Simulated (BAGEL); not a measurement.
**A workflow on SiCNCl2F (SMILES N#C[Si](F)(Cl)Cl)**

We compute the energy (HF/def2-SV(P)), then a single-point energy (NEVPT2(2,2)/def2-SV(P)) of SiCNCl2F. 

The results are computed with BAGEL 1.2.2.

1 further run of the same task is left out (set aside as unsound or not needed).

### Step 1. The system as given

SiCNCl2F has 6 atoms, charge 0, and is taken as a singlet. SMILES: `N#C[Si](F)(Cl)Cl`. The C2–Si3 distance was set to 2.928 Å, away from the relaxed value. At this shape a bond of the SMILES string is far longer than usual.

Bond lengths: N1–C2 1.151 Å, Si3–F4 1.572 Å, Si3–Cl5 2.006 Å, Si3–Cl6 2.006 Å. Angles: F4–Si3–Cl5 109.6°, F4–Si3–Cl6 109.6°, Cl5–Si3–Cl6 112.0°. A long bond or contact: C2–Si3 2.928 Å.

### Step 2. The energy at HF/def2-SV(P) (density fitting with svp-jkfit) (run 1)

calc.json

```json
{ "bagel" : [

{
  "title" : "molecule",
  "basis" : "def2-sv_p_.json",
  "df_basis" : "svp-jkfit",
  "angstrom" : false,
  "geometry" : [
    { "atom" : "N", "xyz" : [  4.79160279, -3.67582912,  3.05263524 ] },
    { "atom" : "C", "xyz" : [  3.22407497, -2.54633981,  2.05429292 ] },
    { "atom" : "Si", "xyz" : [ -0.72168641,  0.39740940, -0.47129770 ] },
    { "atom" : "F", "xyz" : [ -2.78073199, -1.51537138, -1.43392418 ] },
    { "atom" : "Cl", "xyz" : [  0.79916518,  2.22439662, -3.42512860 ] },
    { "atom" : "Cl", "xyz" : [ -2.27352950,  2.78677912,  2.03013278 ] }
  ]
},
{
  "title" : "hf"
},
{
  "title" : "print",
  "file" : "orbitals.molden",
  "orbitals" : true
}

]}
```

The basis set def2-SV(P) is read from a file made from the Basis Set Exchange's data (not shown).

Started as:

```sh
$ BAGEL_NUM_THREADS=1 BAGEL calc.json > calc.out
```

The program printed:

```text
* using 1 threads per process

  ===============================================================
  ===============================================================

  *** Geometry ***

  { "atom" : "N", "xyz" : [      4.791603,     -3.675829,      3.052635 ] },
  { "atom" : "C", "xyz" : [      3.224075,     -2.546340,      2.054293 ] },
  { "atom" : "Si", "xyz" : [     -0.721686,      0.397409,     -0.471298 ] },
  { "atom" : "F", "xyz" : [     -2.780732,     -1.515371,     -1.433924 ] },
  { "atom" : "Cl", "xyz" : [      0.799165,      2.224397,     -3.425129 ] },
  { "atom" : "Cl", "xyz" : [     -2.273529,      2.786779,      2.030133 ] },

  Number of auxiliary basis functions:      613

  Since a DF basis is specified, we compute 2- and 3-index integrals:
    o Being stored without compression. Storage requirement is 0.045 GB

  Number of basis functions:       96
  Number of electrons      :       70

    * METHOD: MOLECULE                             0.32

  *** RHF ***

  === Nuclear Repulsion ===
   382.3032964416

      * DIIS with orbital gradients will be used.

  === RHF iteration (def2-sv_p_.json) ===
      0      -1398.85243697          0.01967715           0.14
      1      -1398.94492191          0.01807214           0.13
      2      -1399.16715587          0.00263744           0.15
      3      -1399.17313129          0.00116097           0.13
      4      -1399.17500281          0.00021787           0.13
      5      -1399.17511347          0.00004938           0.13
      6      -1399.17511914          0.00001323           0.13
      7      -1399.17511943          0.00000393           0.13
      8      -1399.17511945          0.00000122           0.13
      9      -1399.17511946          0.00000033           0.13
     10      -1399.17511946          0.00000014           0.14
     11      -1399.17511946          0.00000007           0.14
     12      -1399.17511946          0.00000002           0.13
     13      -1399.17511946          0.00000001           0.13
     14      -1399.17511946          0.00000000           0.13
    * SCF iteration converged.

    * Permanent dipole moment:
           (    1.917193,    -1.925143,     1.277631) a.u.

    * METHOD: HF                                   2.28

    * METHOD: PRINT                                0.02

  ===============================================================
```

It took 2.9 s on 1 thread of Arm Neoverse V2, shared host; peak memory 0.18 GiB.

### Step 3. A single-point energy at NEVPT2(2,2)/def2-SV(P) (density fitting with svp-jkfit) (run 2)

Changes to calc.json since step 2:

```diff
@@ -6,3 +6,3 @@
   "df_basis" : "svp-jkfit",
-  "angstrom" : false,
+  "angstrom" : "false",
   "geometry" : [
@@ -20,5 +20,15 @@
 {
+  "title" : "nevpt2",
+  "nstate" : 1,
+  "nact" : 2,
+  "nclosed" : 34,
+  "active" : [33, 36],
+  "maxiter" : 200,
+  "natocc" : "true",
+  "ncore" : 18
+},
+{
   "title" : "print",
   "file" : "orbitals.molden",
-  "orbitals" : true
+  "orbitals" : "true"
 }
```

The basis set def2-SV(P) is read from a file made from the Basis Set Exchange's data (not shown).

Started as:

```sh
$ BAGEL_NUM_THREADS=1 BAGEL calc.json > calc.out
```

The program printed:

```text
* using 1 threads per process

  ===============================================================
  ===============================================================

  *** Geometry ***

  { "atom" : "N", "xyz" : [      4.791603,     -3.675829,      3.052635 ] },
  { "atom" : "C", "xyz" : [      3.224075,     -2.546340,      2.054293 ] },
  { "atom" : "Si", "xyz" : [     -0.721686,      0.397409,     -0.471298 ] },
  { "atom" : "F", "xyz" : [     -2.780732,     -1.515371,     -1.433924 ] },
  { "atom" : "Cl", "xyz" : [      0.799165,      2.224397,     -3.425129 ] },
  { "atom" : "Cl", "xyz" : [     -2.273529,      2.786779,      2.030133 ] },

  Number of auxiliary basis functions:      613

  Since a DF basis is specified, we compute 2- and 3-index integrals:
    o Being stored without compression. Storage requirement is 0.045 GB

  Number of basis functions:       96
  Number of electrons      :       70

    * METHOD: MOLECULE                             0.32

  *** RHF ***

  === Nuclear Repulsion ===
   382.3032964416

      * DIIS with orbital gradients will be used.

  === RHF iteration (def2-sv_p_.json) ===
      0      -1398.85243697          0.01967715           0.14
      1      -1398.94492191          0.01807214           0.13
      2      -1399.16715587          0.00263744           0.15
      3      -1399.17313129          0.00116097           0.13
      4      -1399.17500281          0.00021787           0.13
      5      -1399.17511347          0.00004938           0.13
      6      -1399.17511914          0.00001323           0.13
      7      -1399.17511943          0.00000393           0.13
      8      -1399.17511945          0.00000122           0.13
      9      -1399.17511946          0.00000033           0.13
     10      -1399.17511946          0.00000014           0.14
     11      -1399.17511946          0.00000007           0.14
     12      -1399.17511946          0.00000002           0.13
     13      -1399.17511946          0.00000001           0.13
     14      -1399.17511946          0.00000000           0.13
    * SCF iteration converged.

    * Permanent dipole moment:
           (    1.917193,    -1.925143,     1.277631) a.u.

    * METHOD: HF                                   2.28

    * freezing 18 orbitals
  ---------------------------
      CASSCF calculation
  ---------------------------

    ==== Active orbitals : =====
         Orbital 33
         Orbital 36
    ============================

    * nstate   :      1
    * nclosed  :     34
    * nact     :      2
    * nvirt    :     60
  === CASSCF iteration (def2-sv_p_.json) ===

    * Using the second-order algorithm

      0  0     -1399.18274476     1.47e-03      0.03

      1  0     -1399.19748503     1.71e-03      0.67

      2  0     -1399.20494550     8.73e-04      0.71

      3  0     -1399.20598533     5.94e-04      0.67

      4  0     -1399.20619303     3.02e-04      0.71

      5  0     -1399.20623849     1.43e-04      0.71

      6  0     -1399.20624825     6.60e-05      0.76

      7  0     -1399.20625032     3.03e-05      0.74

      8  0     -1399.20625075     1.39e-05      0.76

      9  0     -1399.20625085     6.36e-06      0.76

     10  0     -1399.20625086     2.91e-06      0.76

     11  0     -1399.20625087     1.33e-06      0.75

     12  0     -1399.20625087     6.08e-07      0.73

     13  0     -1399.20625087     2.78e-07      0.67

     14  0     -1399.20625087     1.27e-07      0.65

     15  0     -1399.20625087     5.82e-08      0.65

     16  0     -1399.20625087     2.66e-08      0.62

     17  0     -1399.20625087     1.22e-08      0.57

     18  0     -1399.20625087     5.57e-09      0.55

    * Second-order optimization converged. *

     guess   0:   closed 1.                   open ..

  === FCI iteration ===

      0  0     -1399.17007140     7.40e-02      0.00
      1  0     -1399.20347783     1.64e-02      0.00
      2  0 *   -1399.20625087     4.48e-16      0.00

     * ci vector, state   0, <S^2> = 0.0000
       2.     0.9706223803
       .2    -0.2406079692

  === DF-NEVPT2 calculation ===

    * 3-index integral transformation done
    * assembly done

      NEVPT2 correlation energy:   -0.7902854528      0.23

          (+0)     -0.7098248843
          (+0)'    -0.0189498037
          (+1)     -0.0229880654
          (+1)'    -0.0000000000
          (+2)     -0.0004535034
          (-1)     -0.0338816077
          (-1)'     0.0000000000
          (-2)     -0.0041875882

      NEVPT2 total energy:       -1399.9965363229

    * METHOD: NEVPT2                              13.20

    * METHOD: PRINT                                0.02

  ===============================================================
```

Wall time 16 s (1 thread of Arm Neoverse V2, shared host); peak memory 0.19 GiB.

### Step 4. Results

| quantity | value |
| --- | --- |
| run 1, HF/def2-SV(P): total energy | -1399.17512 Eh |
| run 1, HF/def2-SV(P): dipole moment | 7.63 D |
| run 1, HF/def2-SV(P): HOMO energy | -11.88 eV |
| run 1, HF/def2-SV(P): LUMO energy | -1.06 eV |
| run 1, HF/def2-SV(P): HOMO–LUMO gap | 10.82 eV |
| run 2, NEVPT2(2,2)/def2-SV(P): total energy | -1399.99654 Eh |
